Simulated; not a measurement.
# KSn: a trial structure relaxed, part 3 of 3

Aim: relax KSn from this start, FeO type (R-3m, No. 166), and see where it ends.

DFT PBE, scalar-relativistic, plane waves, PAW.

## Step 4: Full relaxation (candidate A)

input.yaml

```yaml
crystal:
  lattice:
    - [1.8021218986, 1.0404555633, 6.0483993665]
    - [-1.8021218986, 1.0404555633, 6.0483993665]
    - [0.0, -2.0809111266, 6.0483993665]
  atoms:
    - { symbol: K, position: [0.0, 0.0, 0.0] }
    - { symbol: Sn, position: [0.5, 0.5, 0.5] }
basis:
  ecutwfc: 420
kpoints:
  mp_grid: { grid: [18, 18, 18] }
hamiltonian:
  xc: pbe
scf:
  occupations: { method: gaussian, width: 0.1 }
output:
  forces: true
  stress: true
  eigenvalues: true
relax:
  adjacent_minimum: "off"
  f_tol: 0.01
  max_steps: 80
  cell: { stress_tol: 0.05 }
```

Command:

```
$ dft run input.yaml --threads 1 --pin off --max-ram 2560MiB --backend cpu --events-out ev --progress --plain --runs-dir out
```

The program printed:

```text
Warning: RAYON_NUM_THREADS=1 ignored (pool sized by the plan → 1); use --threads N
basis.fft_grid_basis auto: the FFT boxes are laid along the combinations [[1, 0, -1], [0, 1, -1], [0, 0, 1]] of the cell's own vectors, 3.604, 3.604 and 6.396 Å long. The dense box has 25×25×45 points. Along the cell's own vectors, as sized, it would have 45×45×45, 3.24 times as many. Of the 12 symmetry operations that the crystal satisfies within crystal.symmetry.tolerance (time reversal apart; of a slab, those that keep its plane) the dense box along the cell's own vectors carries 12, and the one as laid loses 8 of those. basis.fft_grid_basis: typed keeps the cell's own vectors: state it where this run's energies or levels are differenced outside the engine with another run's, or held beside a run that keeps those vectors.
Engine: dft, x86_64-unknown-linux-gnu
Pseudopotentials: kind: paw
Pseudopotential: K, paw, valence charge 9, recommended cutoff 420 eV (normal), K.paw
Pseudopotential: Sn, paw, valence charge 14, recommended cutoff 420 eV (normal), Sn.paw
Functional definition: PBE
  parameter kappa = 0.804
  parameter beta = 0.06672455060314922
  exchange = pbe_x(kappa = kappa, mu = beta*pi^2/3)
  correlation = pbe_c(beta = beta)
Crystal: 2 atoms, lattice volume = 68.046 Å³
Basis set: ecut = 420 eV, 1305 PW (Γ), FFT grids on a1−a3, a2−a3, a3, exchange–correlation on 50×50×90 points (8 copies of the dense FFT grid, shifted against one another)
Bands: 16, of which v1, the nominal top of the filled ones, is band 12 counted from 1 (11 counted from 0)
Symmetry: 12 space group operations
Space group: R-3m (ITA 166), of the structure as read, at distance tolerance 4.1e-5 Å
k-points: 580 of 5832
Non-local potential: K, projectors of the file, l = 0: 3, l = 1: 2, l = 2: 2
Non-local potential: Sn, projectors of the file, l = 0: 2, l = 1: 2, l = 2: 2, l = 3: 2
PAW form: soft (Blöchl's): semilocal exchange-correlation on the pseudo side does not see the compensation charge
PAW one-centre angular grid: K, 110 points (default); XC on 64 Gauss nodes
PAW one-centre angular grid: Sn, 590 points (default); XC on 64 Gauss nodes
Initial density: superposition of atomic densities (neutral atoms: chi_scale 0, normalization atom), corrected by the library's trained network
Initial wavefunctions: pseudopotential atomic-orbital guess
Functional: x = pbe(κ = 0.804, μ = 0.2195149727645171), c = pbe(β = 0.06672455060314922)
SCF iter   1: F=—  HF=-7561.865694 eV  |F-HF|=—  |Δ(HF+E_count)|=         —  Δρ=1.31e-3  dr2=2.18e-3  ethr=1.77e-3  ⟨swp⟩=8.2  Hψ=56142  notcnv=0
preconditioner: auto → Kerker (q_TF=auto, 2.277 Å⁻¹)  [metal: Δε(μ)=0.005 eV  Ē_g=6.645 eV  σ=0.100 eV  W_gap=0.03  n_scr=16 (ndim 8)  ℏωp=10.1 eV  f_vac=0.000  D(μ)=1.59/eV (n_scr^D=8)]
SCF iter   2: F=—  HF=-7561.865397 eV  |F-HF|=—  |Δ(HF+E_count)|=   2.96e-4  Δρ=7.11e-4  dr2=4.77e-4  ethr=9.49e-6  ⟨swp⟩=2.3  Hψ=19163  notcnv=0
SCF iter   3: F=—  HF=-7561.865553 eV  |F-HF|=—  |Δ(HF+E_count)|=   1.56e-4  Δρ=2.64e-4  dr2=1.06e-4  ethr=2.08e-6  ⟨swp⟩=2.0  Hψ=9996  notcnv=0
SCF iter   4: F=—  HF=-7561.865556 eV  |F-HF|=—  |Δ(HF+E_count)|=   2.65e-6  Δρ=7.70e-5  dr2=8.85e-6  ethr=4.59e-7  ⟨swp⟩=2.0  Hψ=10646  notcnv=0
SCF iter   5: F=—  HF=-7561.865558 eV  |F-HF|=—  |Δ(HF+E_count)|=   1.84e-6  Δρ=2.04e-5  dr2=2.76e-7  ethr=3.85e-8  ⟨swp⟩=2.0  Hψ=15244  notcnv=0
SCF iter   6: F=-7561.865558 eV  HF=-7561.865558 eV  |F-HF|=4.80e-9  |Δ(HF+E_count)|=   2.84e-7  Δρ=4.05e-6  dr2=1.68e-8  ethr=4.35e-10  ⟨swp⟩=7.0  Hψ=44398  notcnv=0
SCF 1 converged in 6 iterations: F = -7561.865558 eV  dr2 = 1.68e-8
relax step   1: F+E_penalty+E_count = -7561.86555792 eV  Δ(F+E_penalty+E_count) = +0.000e0 eV  max|allowed force component| = 1.052e-30 eV/Å  Δτ_max = 0.0000 Å  P = +0.307 GPa  Ω = 68.046 Å³  (6 SCF iters, dr2 threshold 1.00e-7 eV, accepted)
Crystal: 2 atoms, lattice volume = 68.585 Å³
Basis set: ecut = 420 eV, 1311 PW (Γ), FFT grids on a1−a3, a2−a3, a3, exchange–correlation on 50×50×90 points (8 copies of the dense FFT grid, shifted against one another)
Initial density: handed on by an earlier stage of this run
Initial wavefunctions: those handed on with the density
iter 1 solved again at ethr=2.47e-7 eV; its pass at ethr=3.10e-3 eV (dr2=5.69e-5 eV) is discarded
SCF iter   1: F=—  HF=-7561.867142 eV  |F-HF|=—  |Δ(HF+E_count)|=         —  Δρ=1.97e-4  dr2=6.79e-5  ethr=2.47e-7  ⟨swp⟩=3.0  Hψ=68954  notcnv=0
preconditioner: auto → Kerker (q_TF=auto, 2.274 Å⁻¹)  [metal: Δε(μ)=0.001 eV  Ē_g=6.623 eV  σ=0.100 eV  W_gap=0.01  n_scr=16 (ndim 8)  ℏωp=10.0 eV  f_vac=0.000  D(μ)=1.57/eV (n_scr^D=8)]
SCF iter   2: F=—  HF=-7561.867136 eV  |F-HF|=—  |Δ(HF+E_count)|=   5.95e-6  Δρ=1.26e-4  dr2=3.00e-5  ethr=2.47e-7  ⟨swp⟩=1.0  Hψ=9293  notcnv=0
SCF iter   3: F=—  HF=-7561.867131 eV  |F-HF|=—  |Δ(HF+E_count)|=   5.21e-6  Δρ=2.28e-5  dr2=8.39e-7  ethr=1.30e-7  ⟨swp⟩=2.0  Hψ=10166  notcnv=0
SCF iter   4: F=-7561.867131 eV  HF=-7561.867131 eV  |F-HF|=2.83e-8  |Δ(HF+E_count)|=   5.21e-8  Δρ=1.04e-5  dr2=1.09e-7  ethr=8.70e-10  ⟨swp⟩=7.0  Hψ=46055  notcnv=0
SCF 2 converged in 4 iterations: F = -7561.867131 eV  dr2 = 1.09e-7
relax step   2: F+E_penalty+E_count = -7561.86713082 eV  Δ(F+E_penalty+E_count) = -1.573e-3 eV  max|allowed force component| = 4.754e-28 eV/Å  Δτ_max = 0.0000 Å  P = +0.183 GPa  Ω = 68.585 Å³  energy of the carried Pulay correction = -3.282e-5 eV  (4 SCF iters, dr2 threshold 2.00e-7 eV, accepted)
Crystal: 2 atoms, lattice volume = 69.267 Å³
Basis set: ecut = 420 eV, 1323 PW (Γ), FFT grids on a1−a3, a2−a3, a3, exchange–correlation on 50×50×90 points (8 copies of the dense FFT grid, shifted against one another)
iter 1 solved again at ethr=3.97e-7 eV; its pass at ethr=3.10e-3 eV (dr2=9.14e-5 eV) is discarded
SCF iter   1: F=—  HF=-7561.867744 eV  |F-HF|=—  |Δ(HF+E_count)|=         —  Δρ=2.24e-4  dr2=1.09e-4  ethr=3.97e-7  ⟨swp⟩=3.0  Hψ=68791  notcnv=0
preconditioner: auto → Kerker (q_TF=auto, 2.270 Å⁻¹)  [metal: Δε(μ)=0.002 eV  Ē_g=6.608 eV  σ=0.100 eV  W_gap=0.01  n_scr=16 (ndim 8)  ℏωp=10.0 eV  f_vac=0.000  D(μ)=1.57/eV (n_scr^D=8)]
SCF iter   2: F=—  HF=-7561.867732 eV  |F-HF|=—  |Δ(HF+E_count)|=   1.21e-5  Δρ=1.46e-4  dr2=5.02e-5  ethr=3.97e-7  ⟨swp⟩=1.0  Hψ=9300  notcnv=0
SCF iter   3: F=—  HF=-7561.867721 eV  |F-HF|=—  |Δ(HF+E_count)|=   1.07e-5  Δρ=2.93e-5  dr2=1.71e-6  ethr=2.18e-7  ⟨swp⟩=2.0  Hψ=10167  notcnv=0
SCF iter   4: F=—  HF=-7561.867721 eV  |F-HF|=—  |Δ(HF+E_count)|=   2.61e-7  Δρ=1.36e-5  dr2=2.13e-7  ethr=7.46e-9  ⟨swp⟩=2.1  Hψ=11180  notcnv=0
SCF iter   5: F=-7561.867721 eV  HF=-7561.867721 eV  |F-HF|=2.24e-9  |Δ(HF+E_count)|=   2.49e-8  Δρ=2.85e-6  dr2=1.11e-8  ethr=7.57e-10  ⟨swp⟩=5.8  Hψ=39099  notcnv=0
SCF 3 converged in 5 iterations: F = -7561.867721 eV  dr2 = 1.11e-8
relax step   3: F+E_penalty+E_count = -7561.86772120 eV  Δ(F+E_penalty+E_count) = -5.904e-4 eV  max|allowed force component| = 4.628e-29 eV/Å  Δτ_max = 0.0000 Å  P = +0.022 GPa  Ω = 69.267 Å³  energy of the carried Pulay correction = -7.426e-5 eV  (5 SCF iters, dr2 threshold 1.74e-7 eV, accepted)
Initial wavefunctions: pseudopotential atomic-orbital guess (no wavefunctions were taken with the density)
iter 1 solved again at ethr=1.17e-6 eV; its pass at ethr=3.10e-3 eV (dr2=2.70e-4 eV) is discarded
SCF iter   1: F=—  HF=-7561.867793 eV  |F-HF|=—  |Δ(HF+E_count)|=         —  Δρ=1.54e-5  dr2=4.23e-8  ethr=1.17e-6  ⟨swp⟩=2.9  Hψ=77516  notcnv=0
eigensolver tolerance schedule: the retry pair's looser diagonalisation over-reported the residual by 6381.18 of it (diagonalisation noise at an unbounded share of the residual, at the tolerance the schedule requests for it); recorded, not acted on — ethr = c·dr2/N_el stays at c = 1.0e-1
preconditioner: auto → Kerker (q_TF=auto, 2.270 Å⁻¹)  [metal: Δε(μ)=0.002 eV  Ē_g=6.602 eV  σ=0.100 eV  W_gap=0.01  n_scr=16 (ndim 8)  ℏωp=10.0 eV  f_vac=0.000  D(μ)=1.56/eV (n_scr^D=2)]
SCF iter   2: F=—  HF=-7561.867795 eV  |F-HF|=—  |Δ(HF+E_count)|=   2.32e-6  Δρ=7.49e-6  dr2=1.39e-8  ethr=1.84e-10  ⟨swp⟩=3.2  Hψ=19816  notcnv=0
SCF iter   3: F=—  HF=-7561.867795 eV  |F-HF|=—  |Δ(HF+E_count)|=   6.58e-8  Δρ=3.36e-6  dr2=4.46e-9  ethr=6.06e-11  ⟨swp⟩=2.4  Hψ=15966  notcnv=0
SCF iter   4: F=—  HF=-7561.867795 eV  |F-HF|=—  |Δ(HF+E_count)|=   1.32e-8  Δρ=6.14e-7  dr2=4.88e-10  ethr=1.94e-11  ⟨swp⟩=2.4  Hψ=13253  notcnv=0
SCF iter   5: F=—  HF=-7561.867795 eV  |F-HF|=—  |Δ(HF+E_count)|=  4.55e-11  Δρ=2.35e-7  dr2=5.35e-11  ethr=2.12e-12  ⟨swp⟩=2.0  Hψ=10231  notcnv=0
SCF iter   6: F=-7561.867795 eV  HF=-7561.867795 eV  |F-HF|=0.00e0  |Δ(HF+E_count)|=  1.09e-11  Δρ=4.36e-8  dr2=2.91e-12  ethr=1.00e-12  ⟨swp⟩=6.5  Hψ=41092  notcnv=0
SCF 4 converged in 6 iterations: F = -7561.867795 eV  dr2 = 2.91e-12
relax step   4: F+E_penalty+E_count = -7561.86779532 eV  Δ(F+E_penalty+E_count) = -7.412e-5 eV  max|allowed force component| = 1.473e-29 eV/Å  Δτ_max = 0.0000 Å  P = +0.022 GPa  Ω = 69.267 Å³  stress off target by 3.31e-2 GPa  SCF on the basis re-selected at this cell (its energy is not comparable with the rows above)  (6 SCF iters)
basis re-selected at this cell: Δ(F+E_penalty+E_count) = -7.412e-5 eV, ΔP = -0.000 GPa vs the last step (what re-selecting the basis moved, of the pressure what is left beyond the Pulay correction that the steps carried, after the strain that the cell walked since its last selection, with what the two solves' SCF thresholds leave and, on support functions, any second-order correction that the steps lacked; it is no measure of the basis error at this ecutwfc). This SCF's stress stands 3.31e-2 GPa from its target on what of the cell is left free (relax.cell.stress_tol is 5.00e-2 GPa) and its largest allowed force component is 1.47e-29 eV/Å (relax.f_tol is 1.00e-2 eV/Å): within both
SCF converged after 6 iterations
Free energy (F): -7561.867795 eV
Harris-Foulkes:  -7561.867795 eV  (|F-HF|=0.00e0)
Internal energy: -7561.859982 eV  (E = F + TS)
E sigma→0 (E₀):  -7561.863889 eV
Entropy (-TS):   -0.007813 eV (-3.907 meV/atom)
Fermi energy:    6.531158 eV
--- Per-component energies (eV) ---
  E_band       = -229.536355
  E_kinetic    = 439.495435
  E_local      = -1654.289682  (includes V_loc(G=0)·N_el)
  E_nonlocal   = -19.741757
  E_hartree    = 823.772006
  E_xc         = -517.066719
  E_vxc        = -259.945832  (∫ρ·V_xc dr)
  E_paw        = -4917.139659  (= ΣΔE_a)
  E_vpaw       = -382.598533  (= ΣTr[D̂ρ^β])
  E_aug_tail   = -0.000004  (compensation charges beyond the density's cutoff)
  E_ewald      = -1716.889603
  E_smearing   = -0.007813  (= −TS)
  E_closure    = -0.000000  (closes the sum)
  Σ components = -7561.867795   (vs F -7561.867795, Δ=0.00e0)
--- Forces (eV/Å), atoms counted from 1 ---
  atom   1  K     -0.00000000     0.00000000     0.00000000
  atom   2  Sn     0.00000000     0.00000000     0.00000000
  max |Σ_I F_I| component: 3.79e-29 eV/Å
--- Stress (GPa, compression-positive) ---
        0.016218      -0.000000       0.000000
       -0.000000       0.016218       0.000000
        0.000000       0.000000       0.033076
  P = ⅓ Tr σ = 0.0218 GPa (0.218 kbar)
--- Band table (eV; the first three rows and the last of 580) ---
  k-point 0: bands = ["-24.9151", "-14.6304", "-14.6304", "-14.5399", "-14.5218", "-14.5218", "-8.3497", "-8.2149", "-8.2149", "-1.7450", "5.1208", "6.7080", "11.9739", "11.9739", "12.0605", "12.0605"]
  k-point 1: bands = ["-24.9131", "-14.6306", "-14.6285", "-14.5388", "-14.5227", "-14.5220", "-8.3464", "-8.2326", "-8.2186", "-1.6987", "5.1408", "6.7868", "11.4327", "11.7990", "11.9548", "12.1212"]
  k-point 2: bands = ["-24.9073", "-14.6313", "-14.6228", "-14.5354", "-14.5255", "-14.5227", "-8.3366", "-8.2833", "-8.2292", "-1.5604", "5.2033", "7.0148", "10.3841", "11.4073", "11.6279", "12.2878"]
  k-point 579: bands = ["-24.9150", "-14.6305", "-14.6305", "-14.5404", "-14.5218", "-14.5218", "-8.3697", "-8.2145", "-8.2145", "-1.5180", "3.7060", "8.9367", "11.2780", "11.2780", "11.9642", "12.7652"]
--- Relaxed structure (3 steps of the walk, 3 accepted, 1 SCFs on fresh bases) ---
  F+E_penalty+E_count = -7561.86779532 eV   max|allowed force component| = 1.473e-29 eV/Å   (the final SCF, on the basis selected at the relaxed cell)
  cell:  # Å, volume = 69.2665 Å³
    - [1.8207079761446987, 1.05118624014284, 6.031873332655481]
    - [-1.8207079761446987, 1.05118624014284, 6.031873332655481]
    - [-1.0946585251709424e-33, -2.10237248028568, 6.031873332655481]
  atoms:
    - { symbol: K, position: [1.8090747280933228e-37, 1.8090747280933228e-37, 1.3571594739285531e-37] }
    - { symbol: Sn, position: [0.5, 0.5, 0.5] }
```

Wall time 1.7 min (1 thread of Intel Xeon Platinum 8488C (Sapphire Rapids), shared host); peak memory 0.84 GiB.

Relaxation path:

| step | energy from step 1 (eV/cell) | largest force component (eV/Å) | pressure (GPa) | volume (Å³) |
| --- | --- | --- | --- | --- |
| 1 | 0.0000 | 0.0000 | 0.31 | 68.05 |
| 2 | -0.0016 | 0.0000 | 0.18 | 68.58 |
| 3 | -0.0022 | 0.0000 | 0.02 | 69.27 |
| 4 | -0.0022 | 0.0000 | 0.02 | 69.27 |

Step 1 is the start. Step 4 repeats the geometry before it on a plane-wave basis chosen anew for that cell, so its energy need not be comparable with the rows above.

Lengths and angles in the start's conventional setting:

|  | before | after | change |
| --- | --- | --- | --- |
| a (Å) | 3.604 | 3.641 | +1.0 % |
| b (Å) | 3.604 | 3.641 | +1.0 % |
| c (Å) | 18.145 | 18.096 | -0.3 % |
| volume (Å³/atom) | 34.02 | 34.63 | +1.8 % |
| shortest distance (Å) | 3.604 | 3.641 | +1.0 % |
| space group (0.01 Å) | R-3m | R-3m | same |

The run keeps the 12 symmetry operations of the start, so it could not have lowered the symmetry.

## Step 5: Changed: dr2_threshold 1.0e-11, accuracy medium, ecutwfc left out

input.yaml

```yaml
crystal:
  lattice:
    - [1.8207079761, 1.0511862401, 6.0318733327]
    - [-1.8207079761, 1.0511862401, 6.0318733327]
    - [0.0, -2.1023724803, 6.0318733327]
  atoms:
    - { symbol: K, position: [0.0, 0.0, 0.0] }
    - { symbol: Sn, position: [0.5, 0.5, 0.5] }
kpoints:
  mp_grid: { grid: [18, 18, 18] }
hamiltonian:
  xc: pbe
scf:
  occupations: { method: gaussian, width: 0.1 }
  convergence: { dr2_threshold: 1.0e-11 }
output:
  forces: true
  eigenvalues: true
  stress: true
accuracy: medium
```

Command:

```
$ dft run input.yaml --threads 1 --pin off --max-ram 2560MiB --backend cpu --events-out ev --progress --plain --runs-dir out
```

The program printed (excerpt; [...] marks lines left out):

```text
Warning: RAYON_NUM_THREADS=1 ignored (pool sized by the plan → 1); use --threads N
[...]
Pseudopotentials: kind: paw
Pseudopotential: K, paw, valence charge 9, recommended cutoff 420 eV (normal), K.paw
Pseudopotential: Sn, paw, valence charge 14, recommended cutoff 420 eV (normal), Sn.paw
Functional definition: PBE
[...]
Crystal: 2 atoms, lattice volume = 69.267 Å³
[...]
  atom   2  Sn    -0.00000000     0.00000000    -0.00000000
[...]
--- Stress (GPa, compression-positive) ---
        0.016218       0.000000       0.000000
        0.000000       0.016218      -0.000000
        0.000000      -0.000000       0.033075
  P = ⅓ Tr σ = 0.0218 GPa (0.218 kbar)
--- Band table (eV; the first three rows and the last of 580) ---
  k-point 0: bands = ["-24.9152", "-14.6304", "-14.6304", "-14.5399", "-14.5218", "-14.5218", "-8.3497", "-8.2149", "-8.2149", "-1.7450", "5.1208", "6.7080", "11.9739", "11.9739", "12.0605", "12.0605"]
[...]
```

Wall time 29 s (1 thread of Intel Xeon Platinum 8488C (Sapphire Rapids), shared host); peak memory 0.78 GiB.

| run | ending | energy change | pressure (GPa) | gap (eV) | force (eV/Å) | cycles | time |
| --- | --- | --- | --- | --- | --- | --- | --- |
| step 4 | converged | 0 | 0.0 | 0.00 | 0.00 | - | 1.7 min |
| variant | converged | 0.0 meV/atom | 0.0 | 0.00 | 0.00 | 10 | 29 s |

The changed input (convergence setting and accuracy level) leaves the energy the same to the digits printed.

## Step 6: Results

What follows sums up all 3 parts.

Formation energies count from the elements, computed with the same settings in runs not shown here.

Rows marked E are candidates relaxed earlier by the same steps.

| candidate | start | space group at the end | atoms | volume (Å³/atom) | energy above the lowest (meV/atom) | gap on the mesh (eV) | formation energy (eV/atom) |
| --- | --- | --- | --- | --- | --- | --- | --- |
| A | FeO type (R-3m, No. 166) | R-3m | 2 | 34.63 | 0.0 | 0.00 | +0.066 |
| E1 | CuPt (L1_1) type (R-3m, No. 166) | R-3m | 2 | 34.61 | 0.0 | 0.00 | +0.066 |

**Reading.** A and E1 end within 0.1 meV/atom of each other in the same space group, most likely the same structure. The ranking holds among these candidates alone. The lowest formation energy here, +0.07 eV/atom, is positive, so the elements lie lower than the structures tried; another structure of the compound can lie lower.
